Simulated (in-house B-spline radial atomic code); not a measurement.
# Eu³⁺: a fraction of an electron removed from 4d

How does the M06-2X energy of Eu³⁺ change when part of an electron is removed from 4d?

The numbers are computed with in-house B-spline radial atomic code version 1 (scalar-relativistic (spin-free one-electron X2C) M06-2X, spin-polarised, spherical fractional occupations, Fermi nucleus, basis-set limit), except any that are marked as measured or tabulated.

### Step 1. The system

- element: europium (Z = 63)
- charge: +3
- electrons: 60
- configuration: [Xe] 4f6
- Hamiltonian: scalar-relativistic (X2C)
- nucleus: Fermi, rms radius 5.112 fm

The outer shells:

[Xe] 4f6
```
[Xe] core
4f [↑ ][↑ ][↑ ][↑ ][↑ ][↑ ][  ]
```

Where spins are not typed, each open shell is filled with up spins first.

### Step 2. The start, at fraction 0

Settings, as recorded:

```ini
Z = 63
electrons = 60.0
configuration = [Xe] 4f6
hamiltonian = x2c
method = m062x
spin_polarised = True
nucleus = fermi
rms_radius = 5.1115
mass_number = 153
atomic_mass = 152.921236789
speed_of_light = 137.035999084
```

Results of the run (chosen fields of its result record, rounded):

```text
status: converged
warnings: ["states collapsed into the nucleus by a negative tau potential were left out of the aufbau"]
scf [iteration, energy, orbital gradient]:
  - [1, -10842.9059014, 0.236]
  - [2, -10842.924171, 0.00503]
  - [3, -10842.9244504, 0.00239]
  - [4, -10842.9244783, 0.00156]
  - [5, -10842.9244924, 0.000394]
  - [6, -10842.9244934, 9.45e-05]
  - [7, -10842.9244935, 2.36e-05]
  - [8, -10842.9244935, 9.64e-06]
  - [9, -10842.9244935, 9.07e-07]
  - [10, -10842.9244935, 7.6e-07]
  - [11, -10842.9244935, 1.24e-08]
energy [hartree]: {"total": -10842.9244935, "kinetic": 11794.175265, "nuclear": -26550.1255331, "coulomb": 4158.72323781, "exact_exchange": -129.893229526, "xc": -115.804233613}
orbitals [hartree, bohr; first row names the columns]:
  - ["name", "occ", "eps", "<r>", "<r^2>", "<1/r>", "r_max"]
  - ["1s up", 1.0, -1783.5605, 0.021618, 0.00064624, 75.164, 0.013351]
  - ["1s down", 1.0, -1783.5599, 0.021618, 0.00064624, 75.164, 0.013351]
  - ["2s up", 1.0, -295.71584, 0.094517, 0.010608, 17.315, 0.080453]
  - ["2s down", 1.0, -295.71358, 0.094515, 0.010608, 17.315, 0.080453]
  - ["2p up", 3.0, -264.21584, 0.083487, 0.008526, 15.367, 0.064627]
  - ["2p down", 3.0, -264.2146, 0.083485, 0.0085254, 15.368, 0.064627]
  - ["3s up", 1.0, -66.83232, 0.24958, 0.071309, 6.2042, 0.22923]
  - ["3s down", 1.0, -66.721143, 0.24924, 0.071107, 6.2143, 0.22915]
  - ["3p up", 3.0, -56.936536, 0.24769, 0.071221, 5.6682, 0.22436]
  - ["3p down", 3.0, -56.81643, 0.24726, 0.070964, 5.6783, 0.22424]
  - ["3d up", 5.0, -43.378026, 0.22598, 0.060072, 5.3308, 0.1834]
  - ["3d down", 5.0, -43.263226, 0.22537, 0.059704, 5.3418, 0.18314]
  - ["4s up", 1.0, -14.653296, 0.56652, 0.36272, 2.5708, 0.52767]
  - ["4s down", 1.0, -14.441639, 0.56609, 0.36186, 2.5678, 0.52711]
  - ["4p up", 3.0, -11.352331, 0.59889, 0.4085, 2.3249, 0.54956]
  - ["4p down", 3.0, -11.114792, 0.59803, 0.4069, 2.3234, 0.54885]
  - ["4d up", 5.0, -6.6479718, 0.65359, 0.49614, 2.0312, 0.57212]
  - ["4d down", 5.0, -6.3283532, 0.65247, 0.49382, 2.029, 0.57122]
  - ["5s up", 1.0, -2.9982249, 1.3416, 2.0187, 1.0015, 1.2182]
  - ["5s down", 1.0, -2.8330888, 1.37, 2.1069, 0.97394, 1.2322]
  - ["5p up", 3.0, -2.0806483, 1.5289, 2.6369, 0.86007, 1.366]
  - ["5p down", 3.0, -1.9591163, 1.5768, 2.8053, 0.82573, 1.385]
  - ["4f up", 6.0, -1.459519, 0.85958, 0.93977, 1.4996, 0.58439]
sum_r [bohr^k]: {"-1": 432.3987, "1": 33.41376, "2": 35.45286}
```

Wall time 0.5 s (1 thread, shared host).

Meta-GGA runs start from a PBE run whose iterations are not counted.

### Step 3. 0.02 electron removed from 4d

The settings differ from step 2 so:

```diff
@@ -1,4 +1,4 @@
 Z = 63
-electrons = 60.0
-configuration = [Xe] 4f6
+electrons = 59.980000000000004
+configuration = [Kr] 4d9.98 4f6 5s2 5p6
 hamiltonian = x2c
```

Main fields:

```text
status: converged
warnings: ["states collapsed into the nucleus by a negative tau potential were left out of the aufbau"]
scf [iteration, energy, orbital gradient]:
  - [1, -10842.7792271, 0.236]
  - [2, -10842.7974869, 0.00498]
  - [3, -10842.7977585, 0.00238]
  - [4, -10842.797786, 0.00155]
  - [5, -10842.7978, 0.000392]
  - [6, -10842.7978008, 9.35e-05]
  - [7, -10842.7978009, 5.8e-05]
  - [8, -10842.7978009, 2.67e-05]
  - [9, -10842.7978009, 1.64e-05]
  - [10, -10842.7978009, 2.87e-06]
  - [11, -10842.7978009, 3.61e-06]
  - [12, -10842.7978009, 3.49e-07]
energy [hartree]: {"total": -10842.7978009, "kinetic": 11794.0543783, "nuclear": -26548.8992253, "coulomb": 4157.7181029, "exact_exchange": -129.87598029, "xc": -115.79507646}
orbitals [hartree, bohr; first row names the columns]:
  - ["name", "occ", "eps", "<r>"]
  - ["1s up", 1.0, -1783.5803, 0.021618]
  - ["1s down", 1.0, -1783.5796, 0.021618]
  - ["2s up", 1.0, -295.73588, 0.094517]
  - ["2s down", 1.0, -295.7332, 0.094515]
  - ["2p up", 3.0, -264.23593, 0.083487]
  - ["2p down", 3.0, -264.23421, 0.083485]
  - ["3s up", 1.0, -66.850768, 0.24958]
  - ["3s down", 1.0, -66.738974, 0.24923]
  - ["3p up", 3.0, -56.955033, 0.24769]
  - ["3p down", 3.0, -56.834285, 0.24726]
  - ["3d up", 5.0, -43.396818, 0.22598]
  - ["3d down", 5.0, -43.281179, 0.22537]
  - ["4s up", 1.0, -14.670661, 0.56649]
  - ["4s down", 1.0, -14.45698, 0.56605]
  - ["4p up", 3.0, -11.369502, 0.59884]
  - ["4p down", 3.0, -11.129585, 0.59799]
  - ["4d up", 5.0, -6.664823, 0.65346]
  - ["4d down", 4.98, -6.3409069, 0.65241]
  - ["4f up", 6.0, -1.4750291, 0.85814]
  - ["5s up", 1.0, -3.0103675, 1.3409]
  - ["5s down", 1.0, -2.8448649, 1.3693]
  - ["5p up", 3.0, -2.0918074, 1.5276]
  - ["5p down", 3.0, -1.9700232, 1.5755]
sum_r [bohr^k]: {"-1": 432.3793, "1": 33.38112, "2": 35.38382}
energy_minus_base [hartree]: 0.12669256
```

It took 0.41 s on 1 thread, shared host.

energy_minus_base is the energy less that of the reference run.

### Step 4. 0.23 electron removed from 4d

The settings differ from step 3 so:

```diff
@@ -1,4 +1,4 @@
 Z = 63
-electrons = 59.980000000000004
-configuration = [Kr] 4d9.98 4f6 5s2 5p6
+electrons = 59.769999999999996
+configuration = [Kr] 4d9.77 4f6 5s2 5p6
 hamiltonian = x2c
```

Main fields:

```text
status: converged
warnings: ["restarted with heavier damping", "states collapsed into the nucleus by a negative tau potential were left out of the aufbau"]
scf [iteration, energy, orbital gradient]:
  - [1, -10841.433801, 0.236]
  - [2, -10841.4519773, 0.00457]
  - [3, -10841.4520965, 0.00361]
  - [4, -10841.452149, 0.00294]
  - [5, -10841.452175, 0.00242]
  - [6, -10841.4521895, 0.00202]
  - [7, -10841.4521983, 0.00169]
  - [8, -10841.452204, 0.00142]
  - [9, -10841.4522078, 0.0012]
  - [10, -10841.4522104, 0.00101]
  - [11, -10841.4522123, 0.000859]
  - [12, -10841.4522135, 0.000728]
  - [13, -10841.4522144, 0.000618]
  - [14, -10841.4522151, 0.000524]
  - [15, -10841.4522156, 0.000445]
  - [16, -10841.4522159, 0.000378]
  - [17, -10841.4522167, 9.26e-05]
  - [18, -10841.4520837, 0.00146]
  - [19, -10841.452177, 0.000796]
  - [20, -10841.4522166, 5.04e-05]
  - [21, -10841.4522166, 4.18e-05]
  - [22, -10841.4522167, 3.14e-05]
  - [23, -10841.4522168, 7.14e-05]
  - [24, -10841.4522168, 6.49e-05]
  - [25, -10841.4522168, 4.54e-05]
  - [26, -10841.4522168, 7.64e-06]
  - [27, -10841.4522168, 9.57e-06]
  - [28, -10841.4522168, 3.13e-06]
  - [29, -10841.4522168, 1.15e-06]
  - [30, -10841.4522168, 4.29e-07]
energy [hartree]: {"total": -10841.4522168, "kinetic": 11792.7712451, "nuclear": -26535.8820661, "coulomb": 4147.05347485, "exact_exchange": -129.697280286, "xc": -115.697590323}
orbitals [hartree, bohr; first row names the columns]:
  - ["name", "occ", "eps", "<r>"]
  - ["1s up", 1.0, -1783.79, 0.021618]
  - ["1s down", 1.0, -1783.7892, 0.021618]
  - ["2s up", 1.0, -295.94873, 0.094516]
  - ["2s down", 1.0, -295.94154, 0.094514]
  - ["2p up", 3.0, -264.44926, 0.083486]
  - ["2p down", 3.0, -264.4424, 0.083484]
  - ["3s up", 1.0, -67.046915, 0.24957]
  - ["3s down", 1.0, -66.928664, 0.24921]
  - ["3p up", 3.0, -57.151685, 0.24768]
  - ["3p down", 3.0, -57.024232, 0.24723]
  - ["3d up", 5.0, -43.59656, 0.22596]
  - ["3d down", 5.0, -43.472136, 0.22534]
  - ["4s up", 1.0, -14.855166, 0.56612]
  - ["4s down", 1.0, -14.620318, 0.56572]
  - ["4p up", 3.0, -11.551925, 0.59826]
  - ["4p down", 3.0, -11.287107, 0.59752]
  - ["4d up", 5.0, -6.8437849, 0.6521]
  - ["4d down", 4.77, -6.4748092, 0.65172]
  - ["4f up", 6.0, -1.6400354, 0.84377]
  - ["5s up", 1.0, -3.1391539, 1.3329]
  - ["5s down", 1.0, -2.9697422, 1.3614]
  - ["5p up", 3.0, -2.2102179, 1.5141]
  - ["5p down", 3.0, -2.0857207, 1.5611]
sum_r [bohr^k]: {"-1": 432.173, "1": 33.04395, "2": 34.68046}
energy_minus_base [hartree]: 1.47227667
```

Wall time 2.6 s (1 thread, shared host).

### Step 5. 0.32 electron removed from 4d

The settings differ from step 4 so:

```diff
@@ -1,4 +1,4 @@
 Z = 63
-electrons = 59.769999999999996
-configuration = [Kr] 4d9.77 4f6 5s2 5p6
+electrons = 59.68
+configuration = [Kr] 4d9.68 4f6 5s2 5p6
 hamiltonian = x2c
```

Main fields:

```text
status: converged
warnings: ["states collapsed into the nucleus by a negative tau potential were left out of the aufbau"]
scf [iteration, energy, orbital gradient]:
  - [1, -10840.8484912, 0.237]
  - [2, -10840.8666418, 0.00443]
  - [3, -10840.8668208, 0.00221]
  - [4, -10840.8668437, 0.0014]
  - [5, -10840.8668553, 0.000355]
  - [6, -10840.866856, 7.86e-05]
  - [7, -10840.8668559, 2.72e-05]
  - [8, -10840.8668523, 0.000253]
  - [9, -10840.8668517, 0.000296]
  - [10, -10840.8668532, 0.000163]
  - [11, -10840.8668537, 0.000138]
  - [12, -10840.8668454, 0.000322]
  - [13, -10840.866855, 0.000122]
  - [14, -10840.8668536, 0.000192]
  - [15, -10840.8668555, 6.06e-05]
  - [16, -10840.8668557, 4.61e-05]
  - [17, -10840.8668558, 4.39e-05]
  - [18, -10840.8668524, 0.000274]
  - [19, -10840.8668512, 0.000413]
  - [20, -10840.8668544, 0.000242]
  - [21, -10840.8668516, 0.000268]
  - [22, -10840.8668559, 5.92e-05]
  - [23, -10840.8668554, 0.00011]
  - [24, -10840.8668295, 0.000877]
  - [25, -10840.8668554, 9.75e-05]
  - [26, -10840.8668476, 0.000473]
  - [27, -10840.8666893, 0.00221]
  - [28, -10840.8668384, 0.000771]
  - [29, -10840.8668527, 0.000398]
  - [30, -10840.8668552, 0.00014]
  - [31, -10840.8668556, 8.95e-05]
  - [32, -10840.866856, 9.45e-05]
  - [33, -10840.8668555, 0.000171]
  - [34, -10840.8668558, 8.1e-05]
  - [35, -10840.8668559, 4.35e-05]
  - [36, -10840.8668558, 9.27e-05]
  - [37, -10840.8668561, 2.64e-05]
  - [38, -10840.8668561, 1.66e-05]
  - [39, -10840.8668561, 8.58e-06]
  - [40, -10840.8668561, 3.05e-06]
  - [41, -10840.8668561, 1.5e-06]
  - [42, -10840.8668561, 9.45e-07]
  - [43, -10840.8668561, 2.5e-07]
energy [hartree]: {"total": -10840.8668561, "kinetic": 11792.2133408, "nuclear": -26530.2268671, "coulomb": 4142.42384834, "exact_exchange": -129.622082355, "xc": -115.6550958}
orbitals [hartree, bohr; first row names the columns]:
  - ["name", "occ", "eps", "<r>"]
  - ["1s up", 1.0, -1783.8811, 0.021618]
  - ["1s down", 1.0, -1783.8803, 0.021618]
  - ["2s up", 1.0, -296.04124, 0.094516]
  - ["2s down", 1.0, -296.0321, 0.094513]
  - ["2p up", 3.0, -264.54195, 0.083486]
  - ["2p down", 3.0, -264.53289, 0.083483]
  - ["3s up", 1.0, -67.132295, 0.24957]
  - ["3s down", 1.0, -67.011293, 0.2492]
  - ["3p up", 3.0, -57.237277, 0.24767]
  - ["3p down", 3.0, -57.106967, 0.24721]
  - ["3d up", 5.0, -43.683472, 0.22595]
  - ["3d down", 5.0, -43.555296, 0.22533]
  - ["4s up", 1.0, -14.935407, 0.56597]
  - ["4s down", 1.0, -14.691531, 0.56557]
  - ["4p up", 3.0, -11.631244, 0.59801]
  - ["4p down", 3.0, -11.355794, 0.59731]
  - ["4d up", 5.0, -6.9215714, 0.65151]
  - ["4d down", 4.68, -6.5333129, 0.65141]
  - ["4f up", 6.0, -1.7119156, 0.838]
  - ["5s up", 1.0, -3.1950433, 1.3294]
  - ["5s down", 1.0, -3.0239208, 1.358]
  - ["5p up", 3.0, -2.2616379, 1.5084]
  - ["5p down", 3.0, -2.1359423, 1.555]
sum_r [bohr^k]: {"-1": 432.0833, "1": 32.90234, "2": 34.39026}
energy_minus_base [hartree]: 2.05763736
```

It took 1.1 s on 1 thread, shared host.

### Step 6. 0.47 electron removed from 4d

The settings differ from step 5 so:

```diff
@@ -1,4 +1,4 @@
 Z = 63
-electrons = 59.68
-configuration = [Kr] 4d9.68 4f6 5s2 5p6
+electrons = 59.53
+configuration = [Kr] 4d9.53 4f6 5s2 5p6
 hamiltonian = x2c
```

Main fields:

```text
status: converged
warnings: ["states collapsed into the nucleus by a negative tau potential were left out of the aufbau"]
scf [iteration, energy, orbital gradient]:
  - [1, -10839.8611636, 0.237]
  - [2, -10839.8792833, 0.00421]
  - [3, -10839.8794301, 0.00213]
  - [4, -10839.8794513, 0.00134]
  - [5, -10839.8794619, 0.000335]
  - [6, -10839.8794625, 7.33e-05]
  - [7, -10839.8794626, 4.25e-05]
  - [8, -10839.8794626, 2.52e-05]
  - [9, -10839.8794626, 1.28e-05]
  - [10, -10839.8794626, 2.5e-06]
  - [11, -10839.8794626, 7.34e-07]
  - [12, -10839.8794626, 1.95e-07]
energy [hartree]: {"total": -10839.8794626, "kinetic": 11791.2726016, "nuclear": -26520.7040985, "coulomb": 4134.63408267, "exact_exchange": -129.498670578, "xc": -115.583377702}
orbitals [hartree, bohr; first row names the columns]:
  - ["name", "occ", "eps", "<r>"]
  - ["1s up", 1.0, -1784.0345, 0.021618]
  - ["1s down", 1.0, -1784.0337, 0.021618]
  - ["2s up", 1.0, -296.19704, 0.094515]
  - ["2s down", 1.0, -296.18466, 0.094513]
  - ["2p up", 3.0, -264.69808, 0.083485]
  - ["2p down", 3.0, -264.68532, 0.083482]
  - ["3s up", 1.0, -67.276264, 0.24956]
  - ["3s down", 1.0, -67.150695, 0.24918]
  - ["3p up", 3.0, -57.381594, 0.24767]
  - ["3p down", 3.0, -57.246543, 0.24719]
  - ["3d up", 5.0, -43.829985, 0.22594]
  - ["3d down", 5.0, -43.69557, 0.22531]
  - ["4s up", 1.0, -15.070613, 0.5657]
  - ["4s down", 1.0, -14.811747, 0.56532]
  - ["4p up", 3.0, -11.764875, 0.59758]
  - ["4p down", 3.0, -11.471756, 0.59695]
  - ["4d up", 5.0, -7.0525904, 0.65052]
  - ["4d down", 4.53, -6.6322199, 0.65088]
  - ["4f up", 6.0, -1.8331981, 0.82885]
  - ["5s up", 1.0, -3.2890761, 1.3237]
  - ["5s down", 1.0, -3.1150542, 1.3524]
  - ["5p up", 3.0, -2.3481991, 1.4991]
  - ["5p down", 3.0, -2.2204605, 1.545]
sum_r [bohr^k]: {"-1": 431.9324, "1": 32.66987, "2": 33.92026}
energy_minus_base [hartree]: 3.04503087
```

It took 0.4 s on 1 thread, shared host.

### Step 7. 0.5 electron removed from 4d

The settings differ from step 6 so:

```diff
@@ -1,4 +1,4 @@
 Z = 63
-electrons = 59.53
-configuration = [Kr] 4d9.53 4f6 5s2 5p6
+electrons = 59.5
+configuration = [Kr] 4d9.5 4f6 5s2 5p6
 hamiltonian = x2c
```

Main fields:

```text
status: converged
warnings: ["states collapsed into the nucleus by a negative tau potential were left out of the aufbau"]
scf [iteration, energy, orbital gradient]:
  - [1, -10839.6619079, 0.237]
  - [2, -10839.6800232, 0.00417]
  - [3, -10839.6801644, 0.00211]
  - [4, -10839.6801853, 0.00132]
  - [5, -10839.6801957, 0.000331]
  - [6, -10839.6801961, 7.23e-05]
  - [7, -10839.680196, 6.38e-05]
  - [8, -10839.6801955, 0.000103]
  - [9, -10839.6801958, 9.49e-05]
  - [10, -10839.6801963, 1.45e-05]
  - [11, -10839.6801963, 9.36e-06]
  - [12, -10839.6801963, 1.48e-05]
  - [13, -10839.6801963, 2.9e-05]
  - [14, -10839.6801963, 2.45e-05]
  - [15, -10839.6801962, 2.84e-05]
  - [16, -10839.6801962, 3e-05]
  - [17, -10839.6801962, 4e-05]
  - [18, -10839.6801962, 2.2e-05]
  - [19, -10839.6801961, 3.89e-05]
  - [20, -10839.6801962, 3.39e-05]
  - [21, -10839.6801962, 1.97e-05]
  - [22, -10839.6801962, 3.65e-05]
  - [23, -10839.6801963, 2.11e-05]
  - [24, -10839.6801953, 0.000185]
  - [25, -10839.6801935, 0.000342]
  - [26, -10839.6801953, 0.000167]
  - [27, -10839.6801958, 0.000126]
  - [28, -10839.6801958, 0.000127]
  - [29, -10839.6801962, 8.12e-05]
  - [30, -10839.6801961, 7.9e-05]
  - [31, -10839.6801963, 3.67e-05]
  - [32, -10839.6801963, 2.6e-05]
  - [33, -10839.6801963, 2.6e-05]
  - [34, -10839.6801963, 8.36e-05]
  - [35, -10839.6801963, 1.44e-05]
  - [36, -10839.6801963, 4.09e-05]
  - [37, -10839.6801963, 2.56e-05]
  - [38, -10839.6801963, 3.13e-05]
  - [39, -10839.6801963, 2.84e-05]
  - [40, -10839.6801963, 1.92e-05]
  - [41, -10839.6801963, 2.01e-05]
  - [42, -10839.6801963, 2.09e-05]
  - [43, -10839.6801963, 2.12e-05]
  - [44, -10839.6801963, 2e-05]
  - [45, -10839.6801963, 2.18e-05]
  - "... 7 more rows left out ..."
energy [hartree]: {"total": -10839.6801963, "kinetic": 11791.0828067, "nuclear": -26518.7853092, "coulomb": 4133.06549294, "exact_exchange": -129.474281732, "xc": -115.568905023}
orbitals [hartree, bohr; first row names the columns]:
  - ["name", "occ", "eps", "<r>"]
  - ["1s up", 1.0, -1784.0655, 0.021618]
  - ["1s down", 1.0, -1784.0646, 0.021618]
  - ["2s up", 1.0, -296.22844, 0.094515]
  - ["2s down", 1.0, -296.21541, 0.094512]
  - ["2p up", 3.0, -264.72954, 0.083485]
  - ["2p down", 3.0, -264.71604, 0.083482]
  - ["3s up", 1.0, -67.3053, 0.24956]
  - ["3s down", 1.0, -67.178821, 0.24918]
  - ["3p up", 3.0, -57.4107, 0.24766]
  - ["3p down", 3.0, -57.274704, 0.24719]
  - ["3d up", 5.0, -43.85953, 0.22593]
  - ["3d down", 5.0, -43.723869, 0.22531]
  - ["4s up", 1.0, -15.097868, 0.56564]
  - ["4s down", 1.0, -14.836012, 0.56527]
  - ["4p up", 3.0, -11.79181, 0.59749]
  - ["4p down", 3.0, -11.495163, 0.59688]
  - ["4d up", 5.0, -7.0789942, 0.65032]
  - ["4d down", 4.5, -6.6522041, 0.65077]
  - ["4f up", 6.0, -1.8576712, 0.82709]
  - ["5s up", 1.0, -3.3080117, 1.3226]
  - ["5s down", 1.0, -3.1334027, 1.3513]
  - ["5p up", 3.0, -2.3656376, 1.4972]
  - ["5p down", 3.0, -2.2374838, 1.543]
sum_r [bohr^k]: {"-1": 431.9019, "1": 32.62389, "2": 33.82821}
energy_minus_base [hartree]: 3.24429715
```

Run time: 1.3 s. Hardware: 1 thread, shared host.

(Continued in part 2 of 2.)
